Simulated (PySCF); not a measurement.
**CH6N2Si2 (SMILES N#C[SiH2][SiH2]N) at MP2/6-31G(d) (spherical functions)**

Aim: the vertical singlet–triplet gap of CH6N2Si2 at MP2/6-31G* (spherical functions), from 2 runs. 

The calculation is run with PySCF 2.14.0.

**1. The structure to begin with**

CH6N2Si2: 11 atoms, total charge 0, spin state singlet. As SMILES, `N#C[SiH2][SiH2]N`. The shape is that of a GFN2-xTB optimisation. This is one conformer, not always the lowest.

Bond lengths: N1–C2 1.147 Å, C2–Si3 1.866 Å, Si3–Si4 2.323 Å, Si4–N5 1.725 Å, Si3–H6 1.472 Å, Si3–H7 1.471 Å, Si4–H8 1.466 Å, Si4–H9 1.466 Å, N5–H10 1.006 Å, N5–H11 1.006 Å. Some angles: N1–C2–Si3 178.5°, C2–Si3–Si4 109.6°, Si3–Si4–N5 114.5°, C2–Si3–H6 102.9°, C2–Si3–H7 103.0°, Si4–Si3–H6 116.5°, Si4–Si3–H7 116.7°, Si3–Si4–H8 111.5°, Si3–Si4–H9 111.4°, N5–Si4–H8 103.8°.

**2. The energy at MP2/6-31G(d) (spherical functions)**

input.py

```python
from pyscf import gto, mp

mol = gto.Mole()
mol.atom = '''
N     -6.737082     1.381522     1.483832
C     -4.618245     1.675790     1.139014
Si    -1.159989     2.064998     0.574741
Si     0.612781    -1.822527    -0.433276
N      3.821744    -1.739814    -1.003463
H     -0.278489     3.260458     2.926316
H     -1.063972     4.029879    -1.390253
H     -0.450492    -2.848743    -2.775573
H      0.352585    -3.624381     1.654077
H      4.485756    -0.952535    -2.601624
H      5.035402    -1.424665     0.426190
'''
mol.max_memory = 1860
mol.verbose = 3
mol.basis = '6-31g*'
mol.unit = 'bohr'
mol.build()

myscf = mol.RHF()
myscf.conv_tol = 1e-10
myscf.kernel()
if not myscf.converged:
    myscf = myscf.newton().run(myscf.mo_coeff, myscf.mo_occ)

pt = mp.MP2(myscf, frozen=13).run()
e_final = pt.e_tot
print('Final energy', e_final)
```

On the command line:

```
$ OMP_NUM_THREADS=1 python input.py
```

The program printed:

```text
converged SCF energy = -728.104347447043
E(RMP2) = -728.695313253081  E_corr = -0.590965806038693
E(SCS-RMP2) = -728.690288176086  E_corr = -0.585940729043886
Final energy -728.6953132530813
```

Run time: 3.3 s. Hardware: 1 thread of Arm Neoverse V1, shared host; peak memory 0.21 GiB.

**3. The triplet at the same level**

run.py

```python
from pyscf import gto, mp

mol = gto.Mole()
mol.atom = '''
N     -6.737082     1.381522     1.483832
C     -4.618245     1.675790     1.139014
Si    -1.159989     2.064998     0.574741
Si     0.612781    -1.822527    -0.433276
N      3.821744    -1.739814    -1.003463
H     -0.278489     3.260458     2.926316
H     -1.063972     4.029879    -1.390253
H     -0.450492    -2.848743    -2.775573
H      0.352585    -3.624381     1.654077
H      4.485756    -0.952535    -2.601624
H      5.035402    -1.424665     0.426190
'''
mol.max_memory = 1860
mol.spin = 2
mol.basis = '6-31g*'
mol.verbose = 3
mol.unit = 'bohr'
mol.build()

mf = mol.UHF()
mf.conv_tol = 1e-10
mf.kernel()
if not mf.converged:
    mf = mf.newton().run(mf.mo_coeff, mf.mo_occ)

pt = mp.MP2(mf, frozen=13).run()
e_tot = pt.e_tot
print(f'total energy: {e_tot:.8f} hartree')
```

On the command line:

```
$ OMP_NUM_THREADS=1 python run.py
```

The program printed:

```text
WARN: HOMO 0.0328101150962175 >= LUMO -0.252831193779398

WARN: HOMO -0.155796687067324 >= LUMO -0.178478558281953

converged SCF energy = -727.909514056142  <S^2> = 2.0196508  2S+1 = 3.013072
E(UMP2) = -728.4816906902  E_corr = -0.572176634057628
E(SCS-UMP2) = -728.474355279808  E_corr = -0.564841223665767
total energy: -728.48169069 hartree
```

Run time: 5.7 s. Hardware: 1 thread of Arm Neoverse V1, shared host; peak memory 0.22 GiB.

**4. Summary of results**

At MP2/6-31G* (spherical functions), 13 core orbitals frozen:

| quantity | value |
| --- | --- |
| singlet: total energy | -728.69531 Eh |
| singlet: dipole moment (Hartree–Fock density) | 5.05 D |
| singlet: HOMO energy (Hartree–Fock orbitals) | -10.55 eV |
| singlet: LUMO energy (Hartree–Fock orbitals) | 2.49 eV |
| singlet: HOMO–LUMO gap (Hartree–Fock orbitals) | 13.04 eV |
| singlet: correlation energy (13 core orbitals frozen) | -591.0 mEh |
| triplet: total energy | -728.48169 Eh |
| triplet: dipole moment (Hartree–Fock density) | 9.78 D |
| triplet: HOMO energy (Hartree–Fock orbitals) (highest over α and β) | -3.90 eV |
| triplet: LUMO energy (Hartree–Fock orbitals) (lowest over α and β) | -1.18 eV |
| triplet: correlation energy (13 core orbitals frozen) | -572.2 mEh |
| triplet: ⟨S²⟩ of the reference determinant | 2.020 |
| vertical energy of the triplet above the singlet | 5.813 eV |

What this shows: At this shape the triplet lies 5.81 eV (561 kJ/mol) above the singlet. Mulliken charges (singlet) of the mean-field density run from -1.06 on N5 to +0.71 on Si4; they depend strongly on the basis. Mulliken charges (triplet) of the mean-field density run from -0.49 on N5 to +0.48 on Si3.
